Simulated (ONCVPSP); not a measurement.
# Pseudopotential generation for Cm: ONCV, PBE

Task: generate the file, and judge it by its errors in other configurations, its logarithmic derivatives, its ghosts and its cutoff.

Program: ONCVPSP 4.0.1.1 (patched build). Reference atom: PBE, scalar-relativistic, spherical and spin-unpolarised. All values are calculated.

**1. Starting point**

Typed settings, in words:

| Property | Result |
| --- | --- |
| element | curium (Cm, Z = 96) |
| type | optimised norm-conserving Vanderbilt (ONCV) |
| frozen core | [Xe] 4f14 |
| valence charge | 28 |
| reference configuration | 5d10 5f7 6s2 6p6 6d1 7s2 |
| partial waves | 6s+7s: rc 2.30 bohr, ncon 4, nbas 8, qcut 6.5 1/bohr, 2 projectors; 6p: rc 2.25 bohr, ncon 4, nbas 7, qcut 5 1/bohr, 2 projectors, debl 3.3 Ha; 5d+6d: rc 1.55 bohr, ncon 4, nbas 9, qcut 9.3 1/bohr, 2 projectors; 5f: rc 1.40 bohr, ncon 3, nbas 8, qcut 13.9 1/bohr, local |
| local potential | the f channel |
| core correction | not asked for |

The outer shells as boxes (Hund's rule for the drawing; the calculation is spin-unpolarised):

```
[Xe] core
4f [↑↓][↑↓][↑↓][↑↓][↑↓][↑↓][↑↓]
5d [↑↓][↑↓][↑↓][↑↓][↑↓]
5f [↑ ][↑ ][↑ ][↑ ][↑ ][↑ ][↑ ]
6s [↑↓]
6p [↑↓][↑↓][↑↓]
6d [↑ ][  ][  ][  ][  ]
7s [↑↓]
```

An earlier all-electron run gives the scale for the radii.

All-electron outer shells of the reference configuration (PBE, scalar-relativistic, ld1.x):

| shell | level (eV) | outermost node (bohr) | outermost maximum (bohr) |
| --- | --- | --- | --- |
| 5p | -247.49 | 0.38 | 0.65 |
| 5d | -121.04 | 0.40 | 0.73 |
| 6s | -56.05 | 0.72 | 1.23 |
| 6p | -25.95 | 0.82 | 1.49 |
| 5f | -6.80 | 0.40 | 0.91 |
| 7s | -4.53 | 1.60 | 3.23 |
| 6d | -2.01 | 0.98 | 2.25 |
| 7p | -1.11 | 2.06 | 4.82 |

**2. Generation**

Contents of Cm.dat:

```
# ATOM AND REFERENCE CONFIGURATION
# atsym  z   nc   nv     iexc    psfile
  Cm 96.00   12    6        4      upf
#
#   n    l    f
    1    0    2.00
    2    0    2.00
    2    1    6.00
    3    0    2.00
    3    1    6.00
    3    2   10.00
    4    0    2.00
    4    1    6.00
    4    2   10.00
    4    3   14.00
    5    0    2.00
    5    1    6.00
    5    2   10.00
    5    3    7.00
    6    0    2.00
    6    1    6.00
    6    2    1.00
    7    0    2.00
#
# PSEUDOPOTENTIAL AND OPTIMIZATION
# lmax
    3
#
#   l,   rc,      ep,       ncon, nbas, qcut
    0    2.30    0.00    4    8    6.50
    1    2.25    0.00    4    7    5.00
    2    1.55    0.00    4    9    9.30
    3    1.40    0.00    3    8   13.90
#
# LOCAL POTENTIAL
# lloc, lpopt,  rc(5),   dvloc0
    3    5    1.40    0.00
#
# VANDERBILT-KLEINMAN-BYLANDER PROJECTORs
# l, nproj, debl
    0    2    2.20
    1    2    3.30
    2    2    2.30
    3    0    2.50
#
# MODEL CORE CHARGE
# icmod, fcfact, rcfact
    0    0.00    0.00
#
# LOG DERIVATIVE ANALYSIS
# epsh1, epsh2, depsh
   -6.00    5.00    0.04
#
# OUTPUT GRID
# rlmax, drl
    6.00    0.01
#
# TEST CONFIGURATIONS
# ncnf
    4
# nvcnf
#   n    l    f
    6
    5    2   10.00
    5    3    7.00
    6    0    2.00
    6    1    6.00
    6    2    1.00
    7    0    1.00
#
    6
    5    2   10.00
    5    3    7.00
    6    0    2.00
    6    1    6.00
    6    2    1.00
    7    0    0.00
#
    6
    5    2   10.00
    5    3    7.00
    6    0    2.00
    6    1    6.00
    6    2    0.00
    7    0    0.00
#
    6
    5    2   10.00
    5    3    6.00
    6    0    2.00
    6    1    6.00
    6    2    2.00
    7    0    2.00
#
```

The run is started by

```bash
$ oncvpsp.x < Cm.dat > Cm.out
```

Output in Cm.out (without the consistency checks and plot data):

```text
ONCVPSP  (Optimized Norm-Conservinng Vanderbilt PSeudopotential)
scalar-relativistic version 4.0.1.1, modified

#   n    l    f        energy (Ha)
    1    0    2.00    -4.7401446E+03
    2    0    2.00    -9.0109618E+02
    2    1    6.00    -7.3588666E+02
    3    0    2.00    -2.3071916E+02
    3    1    6.00    -1.8536744E+02
    3    2   10.00    -1.4883270E+02
    4    0    2.00    -6.0355105E+01
    4    1    6.00    -4.5581797E+01
    4    2   10.00    -3.1686437E+01
    4    3   14.00    -1.7283674E+01
    5    0    2.00    -1.3756149E+01
    5    1    6.00    -9.0951791E+00
    5    2   10.00    -4.4482646E+00
    5    3    7.00    -2.4988151E-01
    6    0    2.00    -2.0598901E+00
    6    1    6.00    -9.5364642E-01
    6    2    1.00    -7.3749538E-02
    7    0    2.00    -1.6635620E-01

Reference configufation results
  iterations    31
  all-electron total energy (Ha)   -3.12256561D+04

Begin loop to  construct optimized pseudo wave functions
and semi-local pseudopoentials for all angular momenta

Calculating optimized projector #   1

 for l=   0

    Fraction of norm inside rc  0.973198
    Optimizing pswf for qcut=   6.50 a_B^-1,  ecut=  21.10 Ha
    Residual kinetic energy error=  4.00D-08 Ha

    Energy error per electron        Cutoff
         Ha          eV             Ha
         0.01000     0.27211        9.43
         0.00100     0.02721       12.61
         0.00010     0.00272       15.21
         0.00001     0.00027       17.08

Calculating optimized projector #   2

 for l=   0

    Fraction of norm inside rc  0.090895
    Optimizing pswf for qcut=   6.50 a_B^-1,  ecut=  21.10 Ha
    Residual kinetic energy error=  6.93D-08 Ha

    Energy error per electron        Cutoff
         Ha          eV             Ha
         0.01000     0.27211        7.68
         0.00100     0.02721       11.77
         0.00010     0.00272       14.85
         0.00001     0.00027       17.18

   Wellstate for l =  1  n =  8
     eigenvalue =   2.3464
     asymptotic potential =   2.8464
     half-point radius =  3.5056

Calculating optimized projector #   1

 for l=   1

    Fraction of norm inside rc  0.852979
    Optimizing pswf for qcut=   5.00 a_B^-1,  ecut=  12.51 Ha
    Residual kinetic energy error=  7.24D-05 Ha

    Energy error per electron        Cutoff
         Ha          eV             Ha
         0.01000     0.27211        4.19
         0.00100     0.02721        9.14
         0.00010     0.00272       12.11
         0.00001     0.00027       27.56

Calculating optimized projector #   2

 for l=   1

    Fraction of norm inside rc  0.198770
    Optimizing pswf for qcut=   5.00 a_B^-1,  ecut=  12.51 Ha
    Residual kinetic energy error=  8.22D-04 Ha

    Energy error per electron        Cutoff
         Ha          eV             Ha
         0.01000     0.27211        8.66
         0.00100     0.02721       12.20
         0.00010     0.00272       33.99
         0.00001     0.00027       40.53

Calculating optimized projector #   1

 for l=   2

    Fraction of norm inside rc  0.986518
    Optimizing pswf for qcut=   9.29 a_B^-1,  ecut=  43.15 Ha
    Residual kinetic energy error=  5.83D-05 Ha

    Energy error per electron        Cutoff
         Ha          eV             Ha
         0.01000     0.27211       32.84
         0.00100     0.02721       37.59
         0.00010     0.00272       42.80
         0.00001     0.00027      115.50

Calculating optimized projector #   2

 for l=   2

    Fraction of norm inside rc  0.072971
    Optimizing pswf for qcut=   9.29 a_B^-1,  ecut=  43.15 Ha
    Residual kinetic energy error=  3.97D-05 Ha

    Energy error per electron        Cutoff
         Ha          eV             Ha
         0.01000     0.27211       28.43
         0.00100     0.02721       35.61
         0.00010     0.00272       41.25
         0.00001     0.00027       66.79

Calculating optimized projector #   1

 for l=   3

    Fraction of norm inside rc  0.699812
    Optimizing pswf for qcut=  13.90 a_B^-1,  ecut=  96.63 Ha
    Residual kinetic energy error=  1.10D-08 Ha

    Energy error per electron        Cutoff
         Ha          eV             Ha
         0.01000     0.27211       51.99
         0.00100     0.02721       63.04
         0.00010     0.00272       72.37
         0.00001     0.00027       79.84

Construct Vanderbilt / Kleinmman-Bylander projectors

B matrix Hermiticity error, ll=   0
   1   2    2.0978E-04

  Orthonormal projector coefficients  1.6561E+01  1.2576E+00

B matrix Hermiticity error, ll=   1
   1   2   -4.4412E-04

  Orthonormal projector coefficients  1.4015E+01  1.3027E+00

B matrix Hermiticity error, ll=   2
   1   2    8.2978E-04

  Orthonormal projector coefficients  7.4397E+00 -1.8222E+00

Pseudoatom total energy -315.985278

Diagnostic tests using Vanderbilt-Kleinman-Bylander pseudopotentials
  1 or more projectors used as specified by nproj input data

   l    rcore       rmatch      e in        delta e   norm test  slope test

   0   2.3020295   2.3719241  -2.0598901   0.0000017   1.0001837   1.0001722
   0   2.3020295   2.3719241  -0.1663562   0.0000013   1.0000258   1.0000203

   1   2.2610852   2.3297367  -0.9536464   0.0000004   1.0001902   1.0001974
   1   2.2610852   2.3297367   2.3463536   0.0000450   1.0001923   1.0001923

   2   1.5511155   1.5982108  -4.4482646  -0.0000089   1.0004842   1.0004744
   2   1.5511155   1.5982108  -0.0737495   0.0000144   1.0000875   1.0000708

   3   1.4011301   1.4436715  -0.2498815   0.0000055   1.0000037   0.9999876

 Testing for bound ghosts
   n   l    E NL Schr. Eq   E Basis Diag.   E Cutoff

       0                      -11.075748     50.07  WARNING - GHOST(-)
   1   0       -2.059888       -2.059853     50.07
   2   0       -0.166355       -0.150294     50.07

       1                       -1.756994     43.72  WARNING - GHOST(-)
   2   1       -0.953646       -0.953564     43.72

   3   2       -4.448273       -4.448271    185.81
   4   2       -0.073735       -0.003606    185.81

 Testing for highly-localized positive-energy ghosts
       l    <radius>/rc     E Basis Diag.   E Cutoff

Test configuration 0

   n   l     f        eae           eps        diff
   1   0  2.0000-4740.14456048
   2   0  2.0000 -901.09617575
   2   1  6.0000 -735.88666350
   3   0  2.0000 -230.71916130
   3   1  6.0000 -185.36743884
   3   2 10.0000 -148.83270103
   4   0  2.0000  -60.35510509
   4   1  6.0000  -45.58179679
   4   2 10.0000  -31.68643659
   4   3 14.0000  -17.28367390
   5   0  2.0000  -13.75614870
   5   1  6.0000   -9.09517914
   5   2 10.0000   -4.44826456   -4.44827342   -8.86D-06
   5   3  7.0000   -0.24988151   -0.24987602    5.50D-06
   6   0  2.0000   -2.05989006   -2.05988834    1.71D-06
   6   1  6.0000   -0.95364642   -0.95364598    4.40D-07
   6   2  1.0000   -0.07374954   -0.07373514    1.44D-05
   7   0  2.0000   -0.16635620   -0.16635488    1.32D-06

    Total energies and differences
      AE_ref= -3.12256561D+04  AE_tst= -3.12256561D+04  dif=  0.00D+00
      PS_ref= -3.15985278D+02  PS_tst= -3.15985278D+02  dif= -1.32D-11
      PSP excitation error=  1.32D-11

Test configuration 1

   n   l     f        eae           eps        diff
   1   0  2.0000-4740.38169311
   2   0  2.0000 -901.33230017
   2   1  6.0000 -736.12279464
   3   0  2.0000 -230.95495246
   3   1  6.0000 -185.60323064
   3   2 10.0000 -149.06846491
   4   0  2.0000  -60.59098764
   4   1  6.0000  -45.81767896
   4   2 10.0000  -31.92229946
   4   3 14.0000  -17.51950372
   5   0  2.0000  -13.99198447
   5   1  6.0000   -9.33104959
   5   2 10.0000   -4.68413929   -4.68455482   -4.16D-04
   5   3  7.0000   -0.48560175   -0.48577150   -1.70D-04
   6   0  2.0000   -2.29636862   -2.29646987   -1.01D-04
   6   1  6.0000   -1.18986085   -1.18978589    7.50D-05
   6   2  1.0000   -0.28776700   -0.28771650    5.05D-05
   7   0  1.0000   -0.36333840   -0.36334615   -7.75D-06

    Total energies and differences
      AE_ref= -3.12256561D+04  AE_tst= -3.12253936D+04  dif=  2.62D-01
      PS_ref= -3.15985278D+02  PS_tst= -3.15722658D+02  dif=  2.63D-01
      PSP excitation error= -1.59D-04

Test configuration 2

   n   l     f        eae           eps        diff
   1   0  2.0000-4740.65808961
   2   0  2.0000 -901.60723908
   2   1  6.0000 -736.39774501
   3   0  2.0000 -231.22917734
   3   1  6.0000 -185.87745222
   3   2 10.0000 -149.34267322
   4   0  2.0000  -60.86531688
   4   1  6.0000  -46.09200579
   4   2 10.0000  -32.19659781
   4   3 14.0000  -17.79373307
   5   0  2.0000  -14.26617465
   5   1  6.0000   -9.60530148
   5   2 10.0000   -4.95844782   -4.95950702   -1.06D-03
   5   3  7.0000   -0.75912381   -0.75957340   -4.50D-04
   6   0  2.0000   -2.57127841   -2.57149067   -2.12D-04
   6   1  6.0000   -1.46269050   -1.46249550    1.95D-04
   6   2  1.0000   -0.53375787   -0.53366094    9.69D-05

    Total energies and differences
      AE_ref= -3.12256561D+04  AE_tst= -3.12249220D+04  dif=  7.34D-01
      PS_ref= -3.15985278D+02  PS_tst= -3.15250816D+02  dif=  7.34D-01
      PSP excitation error= -4.37D-04

Test configuration 3

psatom: WARNING lschvkbb convergence error n,l,iter=   4   2   3
ea(ii),et,emin,emax -7.373514E-02 -8.110866E-02 -8.110866E-02 -8.110866E-02
run_config: WARNING for fully non-local PS atom, stg. 1
 WARNING no output for configuration 4

Test configuration 4

   n   l     f        eae           eps        diff
   1   0  2.0000-4740.32524813
   2   0  2.0000 -901.28630742
   2   1  6.0000 -736.07618682
   3   0  2.0000 -230.92239639
   3   1  6.0000 -185.57067240
   3   2 10.0000 -149.03530446
   4   0  2.0000  -60.55591359
   4   1  6.0000  -45.78204552
   4   2 10.0000  -31.88660286
   4   3 14.0000  -17.48529398
   5   0  2.0000  -13.95219824
   5   1  6.0000   -9.28630587
   5   2 10.0000   -4.62933008   -4.62504096    4.29D-03
   5   3  6.0000   -0.38929766   -0.38684405    2.45D-03
   6   0  2.0000   -2.17976713   -2.18364814   -3.88D-03
   6   1  6.0000   -1.04222303   -1.04328465   -1.06D-03
   6   2  2.0000   -0.10565058   -0.10543838    2.12D-04
   7   0  2.0000   -0.18172450   -0.18192927   -2.05D-04

    Total energies and differences
      AE_ref= -3.12256561D+04  AE_tst= -3.12254246D+04  dif=  2.31D-01
      PS_ref= -3.15985278D+02  PS_tst= -3.15756906D+02  dif=  2.28D-01
      PSP excitation error=  3.11D-03
```

Wall time 7.5 s (1 thread of Neoverse-N1, shared host).

All-electron and pseudo partial waves u(r) = r·R(r), from the program's wave files:

```
r (bohr)    5d AE   5d PS
   0.115   0.3475  0.0177
   0.230  -0.6933  0.1284
   0.345  -0.3894  0.3693
   0.460   0.4516  0.7000
   0.575   1.0569  1.0247
   0.690   1.2949  1.2427
   0.805   1.2721  1.2973
   0.920   1.1181  1.1983
   1.035   0.9209  1.0020
   1.150   0.7281  0.7777
   1.265   0.5602  0.5782
   1.380   0.4230  0.4257
   1.495   0.3150  0.3149
   1.610   0.2322  0.2321
   1.725   0.1698  0.1697
   1.840   0.1235  0.1234
   1.955   0.0894  0.0893
   2.070   0.0644  0.0644
   2.185   0.0463  0.0463
   2.300   0.0332  0.0332
   2.415   0.0238  0.0238
   2.530   0.0170  0.0170
   2.645   0.0122  0.0122
   2.760   0.0087  0.0087
   2.875   0.0062  0.0062
   2.990   0.0044  0.0044
```

**3. Transferability, from the output's test configurations**

1 test gave no usable energy difference (5d10 5f7 6s2 6p6 6d0 7s0).

Energies count from the reference configuration 5d10 5f7 6s2 6p6 6d1 7s2; the error is all-electron less pseudo.

| valence configuration | charge | ΔE all-electron (eV) | error AE − PS (meV) |
| --- | --- | --- | --- |
| 5d10 5f7 6s2 6p6 6d1 7s1 | +1 | 7.142 | -4.3 |
| 5d10 5f7 6s2 6p6 6d1 7s0 | +2 | 19.974 | -12 |
| 5d10 5f6 6s2 6p6 6d2 7s2 | 0 | 6.299 | +85 |

**4. Does it scatter like the atom?**

Taken from the files of the generation run. The phase is arctan(r·R′/R) of the radial function R, unwrapped, with energies in Ha. A pole is an energy at which the radial function vanishes at the test radius. The pseudo phase is shifted by a multiple of π to meet the all-electron one at the reference energy. Levels narrower than the energy grid can be missing from the poles. The last column is the largest difference on the grid between −0.5 and +0.5 Ha.

```tsv
channel	radius (bohr)	reference (Ha)	poles AE	poles PS	window around the reference with phases within 0.05 rad (Ha)	largest difference near zero (rad)
s	2.33	-0.17	-1.91, 3.15	-1.91, 3.08	below 4.6	0.001
p	2.29	-0.95	-0.45	-1.73, -0.45, 4.96	above -1.7	0.000
d	1.57	-0.07	-4.26	-4.26	the whole range	0.001
f	1.42	-0.25	1.13	1.16	below 3.6	0.002
```

Phases (rad) along the scan:

```
E (Ha)    f AE    f PS    s AE    s PS
 -5.96   1.303   1.305   1.413   1.413
 -5.40   1.284   1.285   1.401   1.401
 -4.84   1.259   1.261   1.385   1.385
 -4.28   1.227   1.230   1.365   1.365
 -3.72   1.184   1.188   1.334   1.334
 -3.16   1.122   1.126   1.278   1.278
 -2.60   1.024   1.029   1.099   1.099
 -2.04   0.842   0.850  -1.409  -1.409
 -1.48   0.436   0.447  -1.756  -1.756
 -0.92  -0.403  -0.398  -1.903  -1.903
 -0.36  -1.067  -1.067  -2.155  -2.155
  0.20  -1.356  -1.355  -2.981  -2.982
  0.76  -1.504  -1.501  -4.108  -4.109
  1.32  -1.600  -1.594  -4.446  -4.447
  1.88  -1.677  -1.667  -4.577  -4.579
  2.44  -1.750  -1.734  -4.649  -4.652
  3.00  -1.831  -1.804  -4.700  -4.705
  3.56  -1.936  -1.890  -4.744  -4.754
  4.12  -2.096  -2.010  -4.788  -4.811
  4.68  -2.385  -2.203  -4.846  -4.910
```

**5. Plane-wave cutoff and ghosts**

From the same output: the cutoffs (Ha) at which the residual kinetic energy of the hardest occupied pseudo-wave falls to 1 and 0.1 mHa per electron are 63 Ha and 72 Ha.

The program's own ghost test: GHOST(-) flagged for s at -301.4 eV, p at -47.8 eV; no localised positive-energy state flagged.

Cutoff (Ha) at which the first wave of each channel reaches a given error (Ha per electron):

```
  error     s     p      d     f
1.0e-02   9.4   4.2   32.8  52.0
3.2e-03  11.1   6.0   35.4  57.8
1.0e-03  12.6   9.1   37.6  63.0
3.2e-04  13.9  10.8   39.8  67.6
1.0e-04  15.2  12.1   42.8  72.4
3.2e-05  16.1  19.0   53.9  76.2
1.0e-05  17.1  27.6  115.5  79.8
```

**6. Results**

| quantity | value |
| --- | --- |
| cutoffs for 1 and 0.1 mHa per electron, occupied waves | 63 Ha and 72 Ha |
| bound ghosts | s at -301.39 eV, p at -47.81 eV |
| GHOST(+) flags | none at low energy |
| largest test error (AE − PS) | +85 meV, for 5d10 5f6 6s2 6p6 6d2 7s2 (1 test unsolved) |
| largest phase difference near zero energy, channels read | 0.002 rad |

A bound ghost (s, p) makes it unfit for use: electrons can fall into a state that the atom doesn't have. By total energies transferability is fair where solved: the largest error is 85 meV on 6.3 eV, for 5d10 5f6 6s2 6p6 6d2 7s2. Of the tests 1 gave no usable energy difference, which is a warning in itself. The potential is hard: the looser tolerance needs 63 Ha. At the looser tolerance the 5f wave is the slowest; 5d needs 38 Ha. Near zero energy the phases of the channels with partial waves agree within 0.002 rad. The pseudo curves have a pole with no partner nearby in the atom's: p at -1.73 Ha. These are tests on the free atom; a crystal test is still owed.
